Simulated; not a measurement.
# LuSc2N3: one candidate of a structure search

Where does this trial cell of LuSc2N3 go when cell and atoms are let free?

Program: an electronic-structure code. Level of theory: DFT PBE, scalar-relativistic, plane waves, PAW. These are calculated values, not measurements.

1 further run of the same task is left out (it didn't finish).

### Step 1. Starting point

It takes space group P4mm (No. 99, tetragonal). Conventional cell: a = 4.112 Å, b = 4.112 Å, c = 6.344 Å, α = 90.00°, β = 90.00°, γ = 90.00°. Around Lu (site symmetry 4mm) lie 1 N at 2.48 Å. Sc (site symmetry 4mm) is surrounded by 4 N at 2.72 Å and 4 Lu at 3.04 Å and 1 Sc at 3.06 Å. Sc (site symmetry 4mm) is surrounded by 8 N at 2.55 to 2.92 Å. Around N (site symmetry 2mm) lie 2 N at 2.39 Å and 4 Sc at 2.55 to 2.72 Å. N (site symmetry 4mm) has 4 N at 2.39 Å and 1 Lu at 2.48 Å and 4 Sc at 2.92 Å as nearest neighbours.

Structure file:

```
Lu Sc N
1.0
     4.11239    0.00000    0.00000
     0.00000    4.11239    0.00000
     0.00000    0.00000    6.34393
Lu Sc N
1 2 3
Direct
  0.00000 0.00000 0.35622
  0.50000 0.50000 0.49434
  0.50000 0.50000 0.01143
  0.50000 0.00000 0.77442
  0.00000 0.50000 0.77442
  0.00000 0.00000 0.96608
```

The cell is invented: random cell by space group and Wyckoff sites (P4mm, No. 99). Its size is a rough estimate.

### Step 2. A first look at the guess

input.yaml

```yaml
crystal:
  lattice:
    - [4.11239463, 0.0, 0.0]
    - [0.0, 4.11239463, 0.0]
    - [0.0, 0.0, 6.34392696]
  atoms:
    - { symbol: Lu, position: [0.0, 0.0, 0.35621986] }
    - { symbol: Sc, position: [0.5, 0.5, 0.494337] }
    - { symbol: Sc, position: [0.5, 0.5, 0.01143409] }
    - { symbol: "N", position: [0.5, 0.0, 0.77442422] }
    - { symbol: "N", position: [0.0, 0.5, 0.77442422] }
    - { symbol: "N", position: [0.0, 0.0, 0.96607748] }
basis:
  ecutwfc: 420
kpoints:
  mp_grid: { grid: [4, 4, 4] }
hamiltonian:
  xc: pbe
scf:
  occupations: { method: gaussian, width: 0.1 }
  lower_state_search: "off"
output:
  forces: true
  stress: true
  eigenvalues: true
```

Run with:

```console
$ dft run input.yaml --threads 1 --pin off --max-ram 2560MiB --backend cpu --events-out ev --progress --plain --runs-dir out
```

Log (excerpt; [...] marks lines left out):

```text
[...]
SCF converged after 9 iterations
Free energy (F): -20150.324706 eV
[...]
E sigma→0 (E₀):  -20150.306414 eV
Entropy (-TS):   -0.036583 eV (-6.097 meV/atom)
Fermi energy:    9.083819 eV
[...]
--- Forces (eV/Å), atoms counted from 1 ---
  atom   1  Lu     0.00000000     0.00000000    -1.38957984
  atom   2  Sc     0.00000000     0.00000000     4.93886184
  atom   3  Sc     0.00000000     0.00000000    -3.98694318
  atom   4  N     -0.00000000     0.00000000    -0.14413471
  atom   5  N      0.00000000     0.00000000    -0.14413471
  atom   6  N      0.00000000     0.00000000     0.72628794
[...]
--- Stress (GPa, compression-positive) ---
      -13.414041       0.000000      -0.000000
        0.000000     -13.414041       0.000000
       -0.000000       0.000000     -24.099984
  P = ⅓ Tr σ = -16.9760 GPa (-169.760 kbar)
--- Band table (eV; the first three rows and the last of 18) ---
[...]
```

Wall time 9.6 s (1 thread of Arm Neoverse V1, shared host); peak memory 0.36 GiB.

From the probe: pressure -17.0 GPa, largest force 4.94 eV/Å, gap on this mesh none (metal). A guess like this is first relaxed loosely on the coarse mesh.

### Step 3. Coarse relaxation

Edit input.yaml of step 2 so:

```diff
@@ -25 +25,6 @@
   eigenvalues: true
+relax:
+  adjacent_minimum: "off"
+  f_tol: 0.04
+  max_steps: 70
+  cell: { stress_tol: 0.4 }
```

Run with:

```console
$ dft run input.yaml --threads 1 --pin off --max-ram 2560MiB --backend cpu --events-out ev --progress --plain --runs-dir out
```

Log:

```text
Warning: RAYON_NUM_THREADS=1 ignored (pool sized by the plan → 1); use --threads N
Engine: dft, aarch64-unknown-linux-gnu
Pseudopotentials: kind: paw
Pseudopotential: Lu, paw, valence charge 25, recommended cutoff 420 eV (normal), Lu.paw
Pseudopotential: Sc, paw, valence charge 11, recommended cutoff 420 eV (normal), Sc.paw
Pseudopotential: N, paw, valence charge 5, recommended cutoff 420 eV (normal), N.paw
Functional definition: PBE
  parameter kappa = 0.804
  parameter beta = 0.06672455060314922
  exchange = pbe_x(kappa = kappa, mu = beta*pi^2/3)
  correlation = pbe_c(beta = beta)
Crystal: 6 atoms, lattice volume = 107.287 Å³
Basis set: ecut = 420 eV, 2133 PW (Γ), exchange–correlation on 60×60×90 points (8 copies of the dense FFT grid, shifted against one another)
Bands: 38, of which v1, the nominal top of the filled ones, is band 31 counted from 1 (30 counted from 0)
Symmetry: 8 space group operations
Space group: P4mm (ITA 99), of the structure as read, at distance tolerance 4.8e-5 Å
k-points: 18 of 64 (time reversal used)
Non-local potential: Lu, projectors of the file, l = 0: 3, l = 1: 2, l = 2: 2, l = 3: 3
Non-local potential: Sc, projectors of the file, l = 0: 3, l = 1: 2, l = 2: 3, l = 3: 1
Non-local potential: N, projectors of the file, l = 0: 2, l = 1: 2, l = 2: 1
PAW form: soft (Blöchl's): semilocal exchange-correlation on the pseudo side does not see the compensation charge
PAW one-centre angular grid: Lu, 590 points (default); XC on 64 Gauss nodes
PAW one-centre angular grid: Sc, 590 points (default); XC on 64 Gauss nodes
PAW one-centre angular grid: N, 110 points (default); XC on 64 Gauss nodes
Initial density: superposition of atomic densities (neutral atoms: chi_scale 0, normalization atom), corrected by the library's trained network
Initial wavefunctions: pseudopotential atomic-orbital guess
Functional: x = pbe(κ = 0.804, μ = 0.2195149727645171), c = pbe(β = 0.06672455060314922)
SCF iter   1: F=—  HF=-20150.363962 eV  |F-HF|=—  |Δ(HF+E_count)|=         —  Δρ=1.54e-2  dr2=3.11e-1  ethr=1.77e-3  ⟨swp⟩=6.4  Hψ=2857  notcnv=0
preconditioner: auto → Kerker (q_TF=auto, 2.490 Å⁻¹)  [metal: Δε(μ)=0.062 eV  Ē_g=6.050 eV  σ=0.100 eV  W_gap=0.33  n_scr=28 (ndim 8)  ℏωp=22.1 eV  f_vac=0.000  D(μ)=5.56/eV (n_scr^D=50)]
SCF iter   2: F=—  HF=-20150.331988 eV  |F-HF|=—  |Δ(HF+E_count)|=   3.20e-2  Δρ=6.24e-3  dr2=5.65e-2  ethr=5.02e-4  ⟨swp⟩=2.2  Hψ=1242  notcnv=0  defer=10
SCF iter   3: F=—  HF=-20150.332106 eV  |F-HF|=—  |Δ(HF+E_count)|=   1.18e-4  Δρ=2.55e-3  dr2=5.98e-3  ethr=9.12e-5  ⟨swp⟩=2.1  Hψ=1208  notcnv=0  defer=12
SCF iter   4: F=—  HF=-20150.324779 eV  |F-HF|=—  |Δ(HF+E_count)|=   7.33e-3  Δρ=1.06e-3  dr2=1.85e-3  ethr=9.64e-6  ⟨swp⟩=3.0  Hψ=1471  notcnv=0  defer=12
SCF iter   5: F=—  HF=-20150.324684 eV  |F-HF|=—  |Δ(HF+E_count)|=   9.48e-5  Δρ=3.34e-4  dr2=4.07e-4  ethr=2.99e-6  ⟨swp⟩=2.1  Hψ=955  notcnv=0  defer=12
SCF iter   6: F=—  HF=-20150.324629 eV  |F-HF|=—  |Δ(HF+E_count)|=   5.48e-5  Δρ=1.81e-4  dr2=4.86e-5  ethr=6.57e-7  ⟨swp⟩=2.0  Hψ=1074  notcnv=0  defer=12
SCF iter   7: F=—  HF=-20150.324704 eV  |F-HF|=—  |Δ(HF+E_count)|=   7.52e-5  Δρ=5.12e-5  dr2=4.41e-6  ethr=7.83e-8  ⟨swp⟩=2.2  Hψ=1059  notcnv=0  defer=12
SCF iter   8: F=—  HF=-20150.324706 eV  |F-HF|=—  |Δ(HF+E_count)|=   1.34e-6  Δρ=1.85e-5  dr2=4.51e-7  ethr=7.11e-9  ⟨swp⟩=2.0  Hψ=1078  notcnv=0  defer=12
SCF iter   9: F=-20150.324706 eV  HF=-20150.324706 eV  |F-HF|=2.75e-8  |Δ(HF+E_count)|=   1.62e-7  Δρ=6.37e-6  dr2=5.09e-8  ethr=1.61e-10  ⟨swp⟩=13.7  Hψ=4251  notcnv=0
SCF 1 converged in 9 iterations: F = -20150.324706 eV  dr2 = 5.09e-8
relax step   1: F+E_penalty+E_count = -20150.32470582 eV  Δ(F+E_penalty+E_count) = +0.000e0 eV  max|allowed force component| = 4.939e0 eV/Å  Δτ_max = 0.0000 Å  P = -16.976 GPa  Ω = 107.287 Å³  (9 SCF iters, dr2 threshold 1.00e-7 eV, accepted)
[... from here on, the SCF cycles and remarks between the steps are left out ...]
relax step   2: F+E_penalty+E_count = -20152.40054060 eV  Δ(F+E_penalty+E_count) = -2.076e0 eV  max|allowed force component| = 4.010e0 eV/Å  Δτ_max = 0.1968 Å  P = -14.786 GPa  Ω = 101.442 Å³  energy of the carried Pulay correction = +1.012e-2 eV  (9 SCF iters, dr2 threshold 6.00e-7 eV, accepted)
relax step   3: F+E_penalty+E_count = -20153.95908213 eV  Δ(F+E_penalty+E_count) = -1.559e0 eV  max|allowed force component| = 2.214e0 eV/Å  Δτ_max = 0.1963 Å  P = -9.146 GPa  Ω = 94.370 Å³  energy of the carried Pulay correction = +2.316e-2 eV  (9 SCF iters, dr2 threshold 6.00e-7 eV, accepted)
relax step   4: F+E_penalty+E_count = -20155.19740695 eV  Δ(F+E_penalty+E_count) = -1.238e0 eV  max|allowed force component| = 1.160e0 eV/Å  Δτ_max = 0.1952 Å  P = +1.716 GPa  Ω = 86.683 Å³  energy of the carried Pulay correction = +3.841e-2 eV  (10 SCF iters, dr2 threshold 6.00e-7 eV, accepted)
relax step   5: F+E_penalty+E_count = -20155.94901188 eV  Δ(F+E_penalty+E_count) = -7.516e-1 eV  max|allowed force component| = 2.510e0 eV/Å  Δτ_max = 0.1952 Å  P = +8.350 GPa  Ω = 83.501 Å³  energy of the carried Pulay correction = +4.508e-2 eV  (8 SCF iters, dr2 threshold 6.00e-7 eV, accepted)
relax step   6: F+E_penalty+E_count = -20156.30770195 eV  Δ(F+E_penalty+E_count) = -3.587e-1 eV  max|allowed force component| = 1.046e0 eV/Å  Δτ_max = 0.1406 Å  P = +3.841 GPa  Ω = 84.695 Å³  energy of the carried Pulay correction = +4.255e-2 eV  (9 SCF iters, dr2 threshold 6.00e-7 eV, accepted)
relax step   7: F+E_penalty+E_count = -20156.42828130 eV  Δ(F+E_penalty+E_count) = -1.206e-1 eV  max|allowed force component| = 4.335e-1 eV/Å  Δτ_max = 0.0632 Å  P = +2.116 GPa  Ω = 87.548 Å³  energy of the carried Pulay correction = +3.663e-2 eV  (10 SCF iters, dr2 threshold 6.00e-7 eV, accepted)
relax step   8: F+E_penalty+E_count = -20156.54503164 eV  Δ(F+E_penalty+E_count) = -1.168e-1 eV  max|allowed force component| = 5.194e-1 eV/Å  Δτ_max = 0.1473 Å  P = -0.464 GPa  Ω = 90.969 Å³  energy of the carried Pulay correction = +2.976e-2 eV  (9 SCF iters, dr2 threshold 6.00e-7 eV, accepted)
relax step   9: F+E_penalty+E_count = -20156.72276931 eV  Δ(F+E_penalty+E_count) = -1.777e-1 eV  max|allowed force component| = 7.608e-1 eV/Å  Δτ_max = 0.0923 Å  P = -1.770 GPa  Ω = 92.828 Å³  energy of the carried Pulay correction = +2.612e-2 eV  (10 SCF iters, dr2 threshold 6.00e-7 eV, accepted)
relax step  10: F+E_penalty+E_count = -20156.98561571 eV  Δ(F+E_penalty+E_count) = -2.628e-1 eV  max|allowed force component| = 8.486e-1 eV/Å  Δτ_max = 0.1006 Å  P = -2.055 GPa  Ω = 93.914 Å³  energy of the carried Pulay correction = +2.403e-2 eV  (10 SCF iters, dr2 threshold 6.00e-7 eV, accepted)
relax step  11: F+E_penalty+E_count = -20157.26360310 eV  Δ(F+E_penalty+E_count) = -2.780e-1 eV  max|allowed force component| = 9.681e-1 eV/Å  Δτ_max = 0.0928 Å  P = -2.579 GPa  Ω = 94.461 Å³  energy of the carried Pulay correction = +2.298e-2 eV  (11 SCF iters, dr2 threshold 6.00e-7 eV, accepted)
relax step  12: F+E_penalty+E_count = -20157.45866504 eV  Δ(F+E_penalty+E_count) = -1.951e-1 eV  max|allowed force component| = 1.204e0 eV/Å  Δτ_max = 0.0885 Å  P = -1.946 GPa  Ω = 91.508 Å³  energy of the carried Pulay correction = +2.870e-2 eV  (12 SCF iters, dr2 threshold 6.00e-7 eV, accepted)
relax step  13: F+E_penalty+E_count = -20157.54062068 eV  Δ(F+E_penalty+E_count) = -8.196e-2 eV  max|allowed force component| = 8.574e-1 eV/Å  Δτ_max = 0.0490 Å  P = +0.313 GPa  Ω = 89.788 Å³  energy of the carried Pulay correction = +3.210e-2 eV  (10 SCF iters, dr2 threshold 6.00e-7 eV, accepted)
relax step  14: F+E_penalty+E_count = -20157.56201424 eV  Δ(F+E_penalty+E_count) = -2.139e-2 eV  max|allowed force component| = 7.617e-2 eV/Å  Δτ_max = 0.0201 Å  P = -0.008 GPa  Ω = 88.955 Å³  energy of the carried Pulay correction = +3.377e-2 eV  (9 SCF iters, dr2 threshold 6.00e-7 eV, accepted)
relax step  15: F+E_penalty+E_count = -20157.56121559 eV  Δ(F+E_penalty+E_count) = +7.987e-4 eV  max|allowed force component| = 1.561e-1 eV/Å  Δτ_max = 0.0109 Å  P = +0.215 GPa  Ω = 89.013 Å³  energy of the carried Pulay correction = +3.366e-2 eV  (9 SCF iters, dr2 threshold 3.63e-7 eV, rejected (line search))
relax step  16: F+E_penalty+E_count = -20157.56234258 eV  Δ(F+E_penalty+E_count) = -3.283e-4 eV  max|allowed force component| = 3.931e-3 eV/Å  Δτ_max = 0.0040 Å  P = -0.011 GPa  Ω = 89.050 Å³  energy of the carried Pulay correction = +3.358e-2 eV  (10 SCF iters, accepted)
relax step  17: F+E_penalty+E_count = -20157.85446379 eV  Δ(F+E_penalty+E_count) = -2.921e-1 eV  max|allowed force component| = 8.223e-2 eV/Å  Δτ_max = 0.0000 Å  P = +2.724 GPa  Ω = 89.050 Å³  stress off target by 7.98e0 GPa  SCF on the basis re-selected at this cell (its energy is not comparable with the rows above)  (10 SCF iters)
relax step  18: F+E_penalty+E_count = -20157.91879027 eV  Δ(F+E_penalty+E_count) = -6.433e-2 eV  max|allowed force component| = 9.952e-2 eV/Å  Δτ_max = 0.0289 Å  P = +1.531 GPa  Ω = 90.320 Å³  energy of the carried Pulay correction = -2.856e-3 eV  (10 SCF iters, dr2 threshold 6.00e-7 eV, accepted)
relax step  19: F+E_penalty+E_count = -20157.96153539 eV  Δ(F+E_penalty+E_count) = -4.275e-2 eV  max|allowed force component| = 6.443e-2 eV/Å  Δτ_max = 0.0255 Å  P = -0.060 GPa  Ω = 92.025 Å³  energy of the carried Pulay correction = -6.714e-3 eV  (8 SCF iters, dr2 threshold 6.00e-7 eV, accepted)
relax step  20: F+E_penalty+E_count = -20157.96501220 eV  Δ(F+E_penalty+E_count) = -3.477e-3 eV  max|allowed force component| = 1.425e-1 eV/Å  Δτ_max = 0.0074 Å  P = +0.359 GPa  Ω = 91.838 Å³  energy of the carried Pulay correction = -6.459e-3 eV  (9 SCF iters, dr2 threshold 6.00e-7 eV, accepted)
relax step  21: F+E_penalty+E_count = -20157.96657854 eV  Δ(F+E_penalty+E_count) = -1.566e-3 eV  max|allowed force component| = 1.377e-1 eV/Å  Δτ_max = 0.0273 Å  P = +0.134 GPa  Ω = 92.306 Å³  energy of the carried Pulay correction = -7.560e-3 eV  (9 SCF iters, dr2 threshold 6.00e-7 eV, accepted)
relax step  22: F+E_penalty+E_count = -20157.96465111 eV  Δ(F+E_penalty+E_count) = +1.927e-3 eV  max|allowed force component| = 3.025e-1 eV/Å  Δτ_max = 0.0115 Å  P = -0.495 GPa  Ω = 92.179 Å³  energy of the carried Pulay correction = -7.400e-3 eV  (8 SCF iters, dr2 threshold 6.00e-7 eV, rejected (line search))
relax step  23: F+E_penalty+E_count = -20157.96824637 eV  Δ(F+E_penalty+E_count) = -1.668e-3 eV  max|allowed force component| = 1.063e-2 eV/Å  Δτ_max = 0.0074 Å  P = -0.002 GPa  Ω = 92.107 Å³  energy of the carried Pulay correction = -7.181e-3 eV  (10 SCF iters, accepted)
relax step  24: F+E_penalty+E_count = -20157.98303027 eV  Δ(F+E_penalty+E_count) = -1.478e-2 eV  max|allowed force component| = 1.015e-2 eV/Å  Δτ_max = 0.0000 Å  P = +0.201 GPa  Ω = 92.107 Å³  stress off target by 5.50e-1 GPa  SCF on the basis re-selected at this cell (its energy is not comparable with the rows above)  (7 SCF iters)
relax step  25: F+E_penalty+E_count = -20157.98308877 eV  Δ(F+E_penalty+E_count) = -5.850e-5 eV  max|allowed force component| = 1.238e-2 eV/Å  Δτ_max = 0.0071 Å  P = -0.009 GPa  Ω = 92.342 Å³  energy of the carried Pulay correction = -5.489e-4 eV  (8 SCF iters, dr2 threshold 6.00e-7 eV, accepted)
relax step  26: F+E_penalty+E_count = -20157.98364090 eV  Δ(F+E_penalty+E_count) = -5.521e-4 eV  max|allowed force component| = 1.271e-2 eV/Å  Δτ_max = 0.0000 Å  P = -0.007 GPa  Ω = 92.342 Å³  stress off target by 4.78e-2 GPa  SCF on the basis re-selected at this cell (its energy is not comparable with the rows above)  (6 SCF iters)
basis re-selected at this cell: Δ(F+E_penalty+E_count) = -5.521e-4 eV, ΔP = +0.003 GPa vs the last step (what re-selecting the basis moved, of the pressure what is left beyond the Pulay correction that the steps carried, after the strain that the cell walked since its last selection, with what the two solves' SCF thresholds leave and, on support functions, any second-order correction that the steps lacked; it is no measure of the basis error at this ecutwfc). This SCF's stress stands 4.78e-2 GPa from its target on what of the cell is left free (relax.cell.stress_tol is 4.00e-1 GPa) and its largest allowed force component is 1.27e-2 eV/Å (relax.f_tol is 4.00e-2 eV/Å): within both
SCF converged after 6 iterations
Free energy (F): -20157.983641 eV
Harris-Foulkes:  -20157.983641 eV  (|F-HF|=1.96e-10)
Internal energy: -20157.964513 eV  (E = F + TS)
E sigma→0 (E₀):  -20157.974077 eV
Entropy (-TS):   -0.019128 eV (-3.188 meV/atom)
Fermi energy:    10.864929 eV
--- Per-component energies (eV) ---
  E_band       = -301.029941
  E_kinetic    = 1328.602198
  E_local      = -9566.964252  (includes V_loc(G=0)·N_el)
  E_nonlocal   = 876.103792
  E_hartree    = 3870.994310
  E_xc         = -608.350207
  E_vxc        = -747.369662  (∫ρ·V_xc dr)
  E_paw        = -9663.689182  (= ΣΔE_a)
  E_vpaw       = 66.609013  (= ΣTr[D̂ρ^β])
  E_aug_tail   = 0.000334  (compensation charges beyond the density's cutoff)
  E_ewald      = -6394.661507
  E_smearing   = -0.019128  (= −TS)
  E_closure    = -0.000000  (closes the sum)
  Σ components = -20157.983641   (vs F -20157.983641, Δ=0.00e0)
--- Forces (eV/Å), atoms counted from 1 ---
  atom   1  Lu     0.00000000     0.00000000     0.00617033
  atom   2  Sc     0.00000000     0.00000000     0.00705172
  atom   3  Sc     0.00000000     0.00000000    -0.01271733
  atom   4  N     -0.00000000    -0.00000000     0.00025945
  atom   5  N      0.00000000     0.00000000     0.00025945
  atom   6  N     -0.00000000     0.00000000    -0.00104863
  max |Σ_I F_I| component: 2.50e-5 eV/Å
--- Stress (GPa, compression-positive) ---
        0.013963       0.000000       0.000000
        0.000000       0.013963       0.000000
        0.000000       0.000000      -0.047829
  P = ⅓ Tr σ = -0.0066 GPa (-0.066 kbar)
--- Band table (eV; the first three rows and the last of 18) ---
  k-point 0: bands = ["-44.6421", "-37.8654", "-37.7881", "-16.8481", "-16.4152", "-16.4034", "-16.4034", "-16.3067", "-16.3067", "-15.3806", "-15.2526", "-15.2526", "-4.4659", "-1.6680", "-0.3551", "5.7255", "6.4870", "6.4870", "6.5023", "6.5023", "6.5295", "6.5762", "6.6029", "6.6136", "6.6136", "7.3461", "8.2323", "9.2448", "10.0439", "10.0439", "10.7561", "11.5104", "12.2398", "12.2398", "13.1919", "13.4939", "14.7241", "14.7501"]
[... 3 lines left out ...]
--- Relaxed structure (23 steps of the walk, 21 accepted, 3 SCFs on fresh bases) ---
  F+E_penalty+E_count = -20157.98364090 eV   max|allowed force component| = 1.271e-2 eV/Å   (the final SCF, on the basis selected at the relaxed cell)
  cell:  # Å, volume = 92.3418 Å³
    - [3.2576349274142684, 5.000429133091797e-34, 1.4662716676722305e-32]
    - [5.000429133091797e-34, 3.2576349274142684, 0.0]
    - [2.2619230886482368e-32, 0.0, 8.701489410748342]
  atoms:
    - { symbol: Lu, position: [-3.3708296378358375e-33, -3.2944368572595385e-83, 0.270851901244278] }
    - { symbol: Sc, position: [0.49999999999999994, 0.49999999999999994, 0.6079665441343647] }
    - { symbol: Sc, position: [0.49999999999999994, 0.49999999999999994, -0.05701177921354126] }
    - { symbol: N, position: [0.49999999999999994, 8.072863224486218e-67, 0.7574383836165202] }
    - { symbol: N, position: [-4.068923955538081e-33, 0.49999999999999994, 0.7574383836165202] }
    - { symbol: N, position: [-7.262668871273349e-34, -1.3177747429038154e-82, 1.0402334366018575] }
```

It took 5.2 min on 1 thread of Arm Neoverse V1, shared host; peak memory 0.38 GiB.

The steps of the relaxation:

| step | energy from step 1 (eV/cell) | largest force component (eV/Å) | pressure (GPa) | volume (Å³) |
| --- | --- | --- | --- | --- |
| 1 | 0.0000 | 4.9388 | -16.98 | 107.29 |
| 2 | -2.0758 | 4.0095 | -14.79 | 101.44 |
| 3 | -3.6344 | 2.2142 | -9.15 | 94.37 |
| 4 | -4.8727 | 1.1597 | 1.72 | 86.68 |
| 5 | -5.6243 | 2.5099 | 8.35 | 83.50 |
| 6 | -5.9830 | 1.0463 | 3.84 | 84.69 |
| 7 | -6.1036 | 0.4335 | 2.12 | 87.55 |
| 8 | -6.2203 | 0.5194 | -0.46 | 90.97 |
| 9 | -6.3981 | 0.7608 | -1.77 | 92.83 |
| 10 | -6.6609 | 0.8486 | -2.05 | 93.91 |
| 11 | -6.9389 | 0.9681 | -2.58 | 94.46 |
| 12 | -7.1340 | 1.2039 | -1.95 | 91.51 |
| 13 | -7.2159 | 0.8574 | 0.31 | 89.79 |
| 14 | -7.2373 | 0.0762 | -0.01 | 88.96 |
| 15 | -7.2365 | 0.1561 | 0.22 | 89.01 |
| 16 | -7.2376 | 0.0039 | -0.01 | 89.05 |
| 17 | -7.5298 | 0.0822 | 2.72 | 89.05 |
| 18 | -7.5941 | 0.0995 | 1.53 | 90.32 |
| 19 | -7.6368 | 0.0644 | -0.06 | 92.03 |
| 20 | -7.6403 | 0.1425 | 0.36 | 91.84 |
| 21 | -7.6419 | 0.1377 | 0.13 | 92.31 |
| 22 | -7.6399 | 0.3025 | -0.50 | 92.18 |
| 23 | -7.6435 | 0.0106 | 0.00 | 92.11 |
| 24 | -7.6583 | 0.0102 | 0.20 | 92.11 |
| 25 | -7.6584 | 0.0124 | -0.01 | 92.34 |
| 26 | -7.6589 | 0.0127 | -0.01 | 92.34 |

Step 1 is the start. Steps 17, 24, 26 each repeat the geometry before them on a plane-wave basis chosen anew, so the energy can jump there without any move. Steps 15, 22 were tried and not accepted.

|  | before | after | change |
| --- | --- | --- | --- |
| a (Å) | 4.112 | 3.258 | -20.8 % |
| b (Å) | 4.112 | 3.258 | -20.8 % |
| c (Å) | 6.344 | 8.701 | +37.2 % |
| volume (Å³/atom) | 17.88 | 15.39 | -13.9 % |
| shortest distance (Å) | 2.389 | 2.007 | -16.0 % |
| space group (0.01 Å) | P4mm | P4mm | same |

Forces and stress were held to the start's 8 operations: a distortion of lower symmetry was not tested.

(Part 1 of 3 ends here.)
